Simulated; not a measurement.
# Ta2Co3Ge: what a guessed cell relaxes into

The task: take a trial cell of Ta2Co3Ge to zero force and stress.

Computed with an electronic-structure code (DFT PBE, scalar-relativistic, plane waves, PAW, unless a step's input says otherwise).

1 further run of the same task is left out (it didn't finish).

### Step 1. Starting point

Symmetry: P6/mmm, No. 191, hexagonal system. The conventional cell has a = 4.770 Å, b = 4.770 Å, c = 5.165 Å, α = 90.00°, β = 90.00°, γ = 120.00°. Ta (site symmetry -6m2) has 5 Co at 2.58 to 2.75 Å and 3 Ta at 2.75 Å as nearest neighbours. Co (site symmetry -6m2) has 2 Ta at 2.58 Å and 3 Co at 2.75 Å and 3 Ge at 2.75 Å as nearest neighbours. Co (site symmetry 6/mmm) has 2 Ge at 2.58 Å and 6 Ta at 2.75 Å as nearest neighbours. Around Ge (site symmetry 6/mmm) lie 8 Co at 2.58 to 2.75 Å.

As a file:

```
Ta Co Ge
1.0
     4.76970    0.00000    0.00000
    -2.38485    4.13068    0.00000
     0.00000    0.00000    5.16527
Ta Co Ge
2 3 1
Cartesian
  0.0000 2.7538 0.0000
  2.3849 1.3769 0.0000
  0.0000 2.7538 2.5826
  2.3849 1.3769 2.5826
  0.0000 0.0000 0.0000
  0.0000 0.0000 2.5826
```

The cell is invented: random cell by space group and Wyckoff sites (P6/mmm, No. 191). Lengths come from tabulated atomic sizes and are only a guess.

### Step 2. Probe: one point on a coarse mesh

input.yaml

```yaml
crystal:
  lattice:
    - [4.76970391, 0.0, 0.0]
    - [-2.38485195, 4.13068475, 0.0]
    - [0.0, 0.0, 5.1652655]
  atoms:
    - { symbol: Ta, position: [0.33333333, 0.66666667, 0.0] }
    - { symbol: Ta, position: [0.66666667, 0.33333333, 0.0] }
    - { symbol: Co, position: [0.33333333, 0.66666667, 0.5], spin: 3.0 }
    - { symbol: Co, position: [0.66666667, 0.33333333, 0.5], spin: 3.0 }
    - { symbol: Co, position: [0.0, 0.0, 0.0], spin: 3.0 }
    - { symbol: Ge, position: [0.0, 0.0, 0.5] }
basis:
  ecutwfc: 420
kpoints:
  mp_grid: { grid: [6, 6, 4] }
hamiltonian:
  xc: pbe
scf:
  occupations: { method: gaussian, width: 0.1 }
  lower_state_search: "off"
output:
  forces: true
  stress: true
  eigenvalues: true
  populations: true
magnetization:
  spin_polarized: true
```

Started as:

```console
$ dft run input.yaml --threads 1 --pin off --max-ram 2560MiB --backend cpu --events-out ev --progress --plain --runs-dir out
```

Log, shortened:

```text
Warning: RAYON_NUM_THREADS=1 ignored (pool sized by the plan → 1); use --threads N
[...]
Pseudopotentials: kind: paw
Pseudopotential: Ta, paw, valence charge 13, recommended cutoff 420 eV (normal), Ta.paw
Pseudopotential: Co, paw, valence charge 17, recommended cutoff 420 eV (normal), Co.paw
Pseudopotential: Ge, paw, valence charge 14, recommended cutoff 420 eV (normal), Ge.paw
Functional definition: PBE
[...]
Crystal: 6 atoms, lattice volume = 101.767 Å³
Basis set: ecut = 420 eV, 1967 PW (Γ), exchange–correlation on 64×64×72 points (8 copies of the dense FFT grid, shifted against one another)
Bands: 60, of which v1, the nominal top of the filled ones, is band 46 counted from 1 (45 counted from 0)
[...]
  atom   3  Co     0.00000000     0.00000000    -0.00000000
  atom   4  Co    -0.00000000    -0.00000000     0.00000000
  atom   5  Co    -0.00000000     0.00000000     0.00000000
  atom   6  Ge     0.00000000    -0.00000000     0.00000000
[...]
--- Stress (GPa, compression-positive) ---
      -15.449694      -0.000000       0.000000
       -0.000000     -15.449694       0.000000
        0.000000       0.000000     -17.335075
  P = ⅓ Tr σ = -16.0782 GPa (-160.782 kbar)
--- Band table (eV; the first three rows and the last of 42) ---
[...]
--- Löwdin populations: 6 sites ---
  site symbol       q [e]    m [muB]
     0     Ta     12.9705    -0.0364
     1     Ta     12.9705    -0.0364
     2     Co     16.6102     1.1404
     3     Co     16.6102     1.1404
     4     Co     16.6531    -0.4691
     5     Ge     14.5244     0.0580
  spilling = 0.007265 (of n_electrons = 91.000000)
```

It took 39 s on 1 thread of Arm Neoverse V1, shared host; peak memory 0.55 GiB.

By site:

| atom | moment in the atom's sphere (μB) | Löwdin electrons |
| --- | --- | --- |
| Ta1 | -0.02 | 12.97 |
| Ta2 | -0.02 | 12.97 |
| Co3 | 1.15 | 16.61 |
| Co4 | 1.15 | 16.61 |
| Co5 | -0.47 | 16.65 |
| Ge6 | 0.02 | 14.52 |

The Löwdin counts miss 0.66 of the 91 electrons, which the atomic orbitals do not span, so they are no charges.

Read-out: pressure -16.1 GPa, largest force 0.00 eV/Å, gap on this mesh none (metal). A cheap, loose relaxation comes first.

[end of part 1 of 4]
